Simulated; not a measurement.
# TiNH₂ (quartet): relaxing a cheap start

Program: an electronic-structure code, Gaussian basis. Level of theory: UKS PBE0/def2-TZVP. These are calculated values, not measurements.

### 1 The starting structure

4 atoms, charge 0, spin multiplicity 4.

Atoms are counted from 1 here; the program's logs count them from 0.

Bond lengths: Ti1–N2 1.810 Å, N2–H3 1.026 Å, N2–H4 1.026 Å. Angles: Ti1–N2–H3 122.8°, Ti1–N2–H4 122.8°, H3–N2–H4 114.4°.

The start was built by rule and, where that kept it together, relaxed with GFN2-xTB. Sticks and bond lists go by distance. 

### 2 The run

Contents of in.yaml:

```yaml
crystal:
  periodic: [false, false, false]
  atoms:
    - {symbol: Ti, position_ang: [-0.471505, -0.000049, -0.000566]}
    - {symbol: N, position_ang: [1.338634, 0.000140, 0.001606]}
    - {symbol: H, position_ang: [1.894721, 0.862761, -0.000345]}
    - {symbol: H, position_ang: [1.894895, -0.862366, 0.004891]}
basis:
  gaussian: {orbitals: def2-TZVP}
magnetization: {spin_polarized: true, initial_magnetization: 3}
hamiltonian: {xc: pbe0}
relax: {f_tol: 0.004, max_steps: 80}
```

Command:

```bash
> dft run in.yaml --threads 1 --pin off --events-out ev --progress --plain --max-ram 2176MiB
```

What time and memory should one allow on 1 thread of AMD EPYC 7R43, shared host?

About 55 s, with a peak of 0.26 GiB.
